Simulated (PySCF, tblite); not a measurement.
# ClGe₃H₇O: geometry, infrared bands and NMR shifts

What infrared bands and NMR shifts should ClGe₃H₇O (`[Cl][Ge@H]([GeH3])[O][GeH3]`) show?

The runs use tblite 0.8.0 and PySCF 2.14.0, with density-fitted response routines of our own; the level of theory stands in each step. All values are computed, except where a source is named. Atoms are numbered from 0 throughout.

### Step 1. The molecule as given

12 atoms, charge 0, multiplicity 1; geometry from: force field or distance geometry start.

Bonds of the start (Å): Cl0–Ge1 2.15, Ge1–Ge2 2.39, Ge1–O3 1.77, O3–Ge4 1.77, Ge1–H5 1.56, Ge2–H6 1.55, Ge2–H7 1.54, Ge2–H8 1.54, Ge4–H9 1.56, Ge4–H10 1.55, Ge4–H11 1.55.

### Step 2. Optimising the geometry with GFN2-xTB

Job settings and geometry (Å):

```
{"job": {"kind": "relax", "xc": "GFN2-xTB", "basis": "xTB"}, "charge": 0, "multiplicity": 1}
Cl     0.330000     0.809400    -2.222500
Ge    -0.320100    -0.621500    -0.753300
Ge    -2.312500     0.196700     0.292900
O      0.935000    -1.015800     0.437600
Ge     2.276500     0.128500     0.523100
H     -0.721900    -1.970200    -1.432900
H     -2.044500     1.433500     1.186900
H     -2.945100    -0.930700     1.125400
H     -3.262900     0.608300    -0.852300
H      3.616000    -0.655200     0.397600
H      2.255100     1.164500    -0.624800
H      2.195400     0.851800     1.896100
```

On the command line:

```bash
$ OMP_NUM_THREADS=1 python probes_run.py task.json out
```

One launch serves the whole session: the jobs run in the order shown.

What it wrote:

```text
step      E/eV     max force
  0    -491.07934    1.196
  1    -491.15790    0.844
  2    -491.32623    0.796
  3    -491.35014    0.679
  4    -491.41213    0.476
  5    -491.42858    0.498
  6    -491.46634    0.405
  7    -491.48655    0.480
  8    -491.51257    0.423
  9    -491.53221    0.357
 10    -491.54624    0.265
 11    -491.55478    0.200
 12    -491.56063    0.209
 13    -491.56565    0.206
 14    -491.57027    0.192
 15    -491.57445    0.238
 16    -491.57872    0.197
 17    -491.58278    0.154
 18    -491.58624    0.167
 19    -491.58943    0.168
 20    -491.59247    0.152
 21    -491.59528    0.130
 22    -491.59768    0.104
 23    -491.59950    0.101
 24    -491.60099    0.095
 25    -491.60227    0.100
 26    -491.60314    0.072
 27    -491.60368    0.061
 28    -491.60420    0.067
 29    -491.60492    0.079
 30    -491.60589    0.097
 31    -491.60690    0.087
 32    -491.60760    0.066
 33    -491.60800    0.048
 34    -491.60834    0.070
 35    -491.60880    0.091
 36    -491.60950    0.095
 37    -491.61036    0.072
 38    -491.61107    0.050
 39    -491.61148    0.055
 40    -491.61170    0.055
 41    -491.61192    0.054
 42    -491.61229    0.050
 43    -491.61292    0.061
 44    -491.61390    0.074
 45    -491.61507    0.085
 46    -491.61609    0.078
 47    -491.61667    0.067
 48    -491.61710    0.064
 49    -491.61782    0.088
 50    -491.61892    0.139
 51    -491.62050    0.161
 52    -491.62197    0.121
 53    -491.62288    0.060
 54    -491.62331    0.058
 55    -491.62367    0.067
 56    -491.62431    0.082
 57    -491.62530    0.082
 58    -491.62635    0.075
 59    -491.62710    0.071
 60    -491.62765    0.063
 61    -491.62813    0.057
 62    -491.62872    0.082
 63    -491.63036    0.123
 64    -491.63295    0.141
 65    -491.63610    0.144
 66    -491.63832    0.083
 67    -491.63905    0.035
 68    -491.63915    0.066
 69    -491.63940    0.039
 70    -491.63961    0.027
 71    -491.63990    0.029
 72    -491.64009    0.030
 73    -491.64020    0.020
 74    -491.64027    0.017
 75    -491.64032    0.017
 76    -491.64034    0.016
 77    -491.64038    0.014
 78    -491.64042    0.014
 79    -491.64048    0.022
 80    -491.64055    0.025
 81    -491.64059    0.016
 82    -491.64060    0.006
```

The steps of the relaxation: (not every step is listed)

| step | energy from step 0 (eV) | largest force (eV/Å) |
| --- | --- | --- |
| 0 | 0.0000 | 1.1963 |
| 1 | -0.0786 | 0.8438 |
| 2 | -0.2469 | 0.7963 |
| 3 | -0.2708 | 0.6788 |
| 4 | -0.3328 | 0.4757 |
| 5 | -0.3492 | 0.4982 |
| 6 | -0.3870 | 0.4054 |
| 7 | -0.4072 | 0.4801 |
| 8 | -0.4332 | 0.4225 |
| 14 | -0.4909 | 0.1923 |
| 20 | -0.5131 | 0.1521 |
| 26 | -0.5238 | 0.0722 |
| 32 | -0.5283 | 0.0658 |
| 38 | -0.5317 | 0.0497 |
| 44 | -0.5346 | 0.0742 |
| 50 | -0.5396 | 0.1392 |
| 56 | -0.5450 | 0.0820 |
| 62 | -0.5494 | 0.0820 |
| 68 | -0.5598 | 0.0656 |
| 74 | -0.5609 | 0.0168 |
| 77 | -0.5610 | 0.0136 |
| 78 | -0.5611 | 0.0137 |
| 79 | -0.5611 | 0.0224 |
| 80 | -0.5612 | 0.0252 |
| 81 | -0.5612 | 0.0163 |
| 82 | -0.5613 | 0.0059 |

Close pairs (by a distance rule), those that changed most:

| bond | before (Å) | after (Å) | change (Å) |
| --- | --- | --- | --- |
| Ge4–H9 | 1.557 | 1.494 | -0.063 |
| Cl0–Ge1 | 2.151 | 2.100 | -0.052 |
| Ge4–H11 | 1.554 | 1.506 | -0.048 |
| Ge4–H10 | 1.546 | 1.500 | -0.046 |
| Ge2–H6 | 1.549 | 1.503 | -0.046 |
| Ge2–H8 | 1.544 | 1.498 | -0.046 |
| Ge2–H7 | 1.538 | 1.500 | -0.037 |
| Ge1–H5 | 1.563 | 1.530 | -0.033 |

The final coordinates are the input of the step that follows.

### Step 3. Vibrational analysis with GFN2-xTB

Job settings and geometry (Å):

```
{"job": {"kind": "ir", "xc": "GFN2-xTB", "basis": "xTB"}, "charge": 0, "multiplicity": 1}
Cl    -0.184397     0.399005    -2.872896
Ge    -0.431426    -0.704685    -1.103968
Ge    -2.089730     0.233183     0.363579
O      1.156733    -0.758752    -0.340364
Ge     2.193197     0.234203     0.638525
H     -0.556587    -2.177198    -1.498700
H     -1.557983     1.373429     1.186357
H     -2.632979    -0.769257     1.338885
H     -3.261706     0.778011    -0.393737
H      3.353822    -0.669321     0.902311
H      2.567011     1.461372    -0.139325
H      1.445243     0.599322     1.893305
```

What it wrote:

```text
mode    cm-1     km/mol
  1      13.6      0.22
  2      27.3      0.64
  3      53.7      1.69
  4      60.1      0.14
  5      86.2      1.60
  6     138.0      9.67
  7     179.8     18.90
  8     235.6      0.16
  9     337.4     18.38
 10     375.6     74.46
 11     391.9     26.11
 12     404.8      9.08
 13     566.4    361.70
 14     584.8    111.79
 15     605.4    425.45
 16     618.0    415.48
 17     697.7    221.93
 18     766.7    338.75
 19     789.3     66.00
 20     794.4    216.16
 21     810.8    180.62
 22     843.2    121.26
 23     849.9    139.98
 24    1746.1    426.55
 25    1914.9     57.57
 26    1923.9    209.00
 27    1995.2    431.98
 28    2015.8    414.13
 29    2041.9    514.07
 30    2048.3    445.48
```

The strongest bands and the atoms that carry them (share of the mass-weighted mode):

| cm⁻¹ | km/mol | atoms |
| --- | --- | --- |
| 566 | 361.7 | H5 35 %, O3 22 %, H9 21 % |
| 605 | 425.4 | H5 54 %, H9 18 % |
| 618 | 415.5 | H5 38 %, O3 19 %, H11 16 %, H9 11 % |
| 1746 | 426.6 | H5 98 % |
| 1995 | 432.0 | H10 65 %, H11 28 % |
| 2016 | 414.1 | H6 46 %, H7 46 % |
| 2042 | 514.1 | H8 72 %, H7 22 % |
| 2048 | 445.5 | H9 82 %, H10 11 % |

### Step 4. Nuclear shieldings: PBE0/pcSseg-1

Same as in step 3 but for these lines:

```diff
@@ -1,2 +1,2 @@
-{"job": {"kind": "ir", "xc": "GFN2-xTB", "basis": "xTB"}, "charge": 0, "multiplicity": 1}
+{"job": {"kind": "nmr", "xc": "PBE0", "basis": "pcSseg-1"}, "charge": 0, "multiplicity": 1}
 Cl    -0.184397     0.399005    -2.872896
```

Method: GIAO PBE0/pcSseg-1 NMR shielding, non-relativistic, gas phase.

What it wrote:

```text
coarse grid: 51048 points
cycle   1  E = -6768.7555450104  dE = -1.550e+00  |g| = 1.686e+00  |ddm| = 3.515e+00
cycle   2  E = -6768.1209434639  dE =  6.346e-01  |g| = 2.394e+00  |ddm| = 2.396e+00
cycle   3  E = -6768.9347456371  dE = -8.138e-01  |g| = 6.203e-01  |ddm| = 2.039e+00
cycle   4  E = -6769.0045006828  dE = -6.976e-02  |g| = 1.103e-01  |ddm| = 4.652e-01
cycle   5  E = -6769.0057886502  dE = -1.288e-03  |g| = 2.661e-02  |ddm| = 9.925e-02
cycle   6  E = -6769.0059363049  dE = -1.477e-04  |g| = 1.063e-02  |ddm| = 3.526e-02
cycle   7  E = -6769.0059525689  dE = -1.626e-05  |g| = 1.744e-03  |ddm| = 7.746e-03
cycle   8  E = -6769.0059531122  dE = -5.433e-07  |g| = 4.069e-04  |ddm| = 1.877e-03
final grid: 99672 points
cycle   9  E = -6769.0059477375  dE = -4.630e-08  |g| = 5.108e-04  |ddm| = 1.467e-03
cycle  10  E = -6769.0059476836  dE =  5.387e-08  |g| = 7.531e-04  |ddm| = 8.623e-04
cycle  11  E = -6769.0059477779  dE = -9.427e-08  |g| = 1.362e-04  |ddm| = 5.534e-04
cycle  12  E = -6769.0059477809  dE = -3.053e-09  |g| = 1.602e-05  |ddm| = 1.035e-04
cycle  13  E = -6769.0059477810  dE = -4.002e-11  |g| = 4.076e-06  |ddm| = 1.283e-05
converged SCF energy = -6769.0059477810

GIAO shielding tensors (ppm)
atom      isotropic    diamagn.    paramagn.     s11        s22        s33       span
  0 Cl     898.087    1149.086    -250.999    723.055    972.662    998.544    275.488
  1 Ge    1251.411    2755.180   -1503.769   1163.494   1255.073   1335.666    172.173
  2 Ge    1676.115    2756.170   -1080.055   1636.376   1678.138   1713.831     77.455
  3 O      297.960     409.243    -111.284    164.397    334.239    395.243    230.846
  4 Ge    1413.023    2756.713   -1343.690   1293.988   1315.229   1629.853    335.865
  5 H       25.108      27.391      -2.283     18.565     19.473     37.286     18.721
  6 H       28.019      29.480      -1.461     20.853     23.957     39.248     18.394
  7 H       28.247      28.864      -0.617     21.447     22.477     40.817     19.369
  8 H       28.377      28.531      -0.154     21.162     23.245     40.723     19.560
  9 H       26.736      28.556      -1.820     19.403     22.128     38.677     19.274
 10 H       26.572      29.130      -2.558     19.187     23.508     37.021     17.834
 11 H       26.634      29.845      -3.211     18.943     24.337     36.621     17.678
```

It took 27 s on 1 thread of AMD EPYC 9R45, shared host; peak memory 0.95 GiB.

Shifts follow as δ = σ(reference) − σ, with reference shieldings (ppm) from runs at the same level and on the same kind of geometry: 1H TMS 31.72, 17O H2O 336.1, 73Ge GeMe4 1331, 35Cl HCl 950. The references are single molecules in the gas phase, so shifts against H2O, NH3, PH3, H3PO4 or CFCl3 are not on the usual liquid scales and can be off by tens of ppm. Atoms listed in one row are averaged.

| atoms | environment | σ (ppm) | δ (ppm) |
| --- | --- | --- | --- |
| H5 | hydrogen on a germanium bonded to Cl, Ge, O | 25.11 | 6.61 |
| H9, H10, H11 | hydrogen on a germanium bonded to O | 26.65 | 5.07 |
| H6, H7, H8 | hydrogen on a germanium bonded to Ge | 28.21 | 3.50 |
| Cl0 | chlorine bonded to Ge | 898 | 52 |
| Ge1 | germanium bonded to Cl, Ge, O, H | 1251 | 80 |
| Ge4 | germanium bonded to O, 3 H | 1413 | -82 |
| Ge2 | germanium bonded to Ge, 3 H | 1676 | -345 |
| O3 | oxygen bonded to 2 Ge | 298.0 | 38.1 |

Charges from the same density, by scheme (e):

| atoms | Mulliken | IAO | Hirshfeld | ESP fit |
| --- | --- | --- | --- | --- |
| Cl0 | -0.33 | -0.31 | -0.16 | -0.18 |
| Ge1 | 0.74 | 0.79 | 0.36 | 0.32 |
| Ge2 | -0.03 | 0.18 | 0.21 | 0.17 |
| O3 | -0.91 | -0.82 | -0.35 | -0.40 |
| Ge4 | 0.56 | 0.74 | 0.38 | 0.46 |

Mayer bond orders: Cl0–Ge1 0.95, Ge1–Ge2 0.90, Ge1–O3 0.83, O3–Ge4 0.79.

### Step 5. Summary of results

```
                                                              quantity                  value
                             strongest single infrared mode (GFN2-xTB)  2042 cm⁻¹, 514 km/mol
                                          zero-point energy (GFN2-xTB)          34.2 kcal/mol
1H shifts against TMS (PBE0/pcSseg-1, means over atoms taken as alike)   6.61, 5.07, 3.50 ppm
                               35Cl shifts against HCl (PBE0/pcSseg-1)                 52 ppm
                             73Ge shifts against GeMe4 (PBE0/pcSseg-1)      80, -82, -345 ppm
                                17O shifts against H2O (PBE0/pcSseg-1)               38.1 ppm
```

**Reading.** Over 82 steps the energy fell by 0.561 eV; of the close pairs, Ge4–H9 changed most, 1.557 to 1.494 Å. No mode is imaginary among the 30: a minimum at this level. The strongest single mode, at 2042 cm⁻¹, moves mainly H8. GFN2-xTB is a fitted tight-binding method: band positions and strengths are rough. Its intensities can rank the bands wrongly. At PBE0/pcSseg-1: The largest span, 336 ppm, is at Ge4, where the paramagnetic term is -1344 ppm. Spin-orbit coupling is left out, which matters for shieldings and couplings at and beside the heavy atoms.
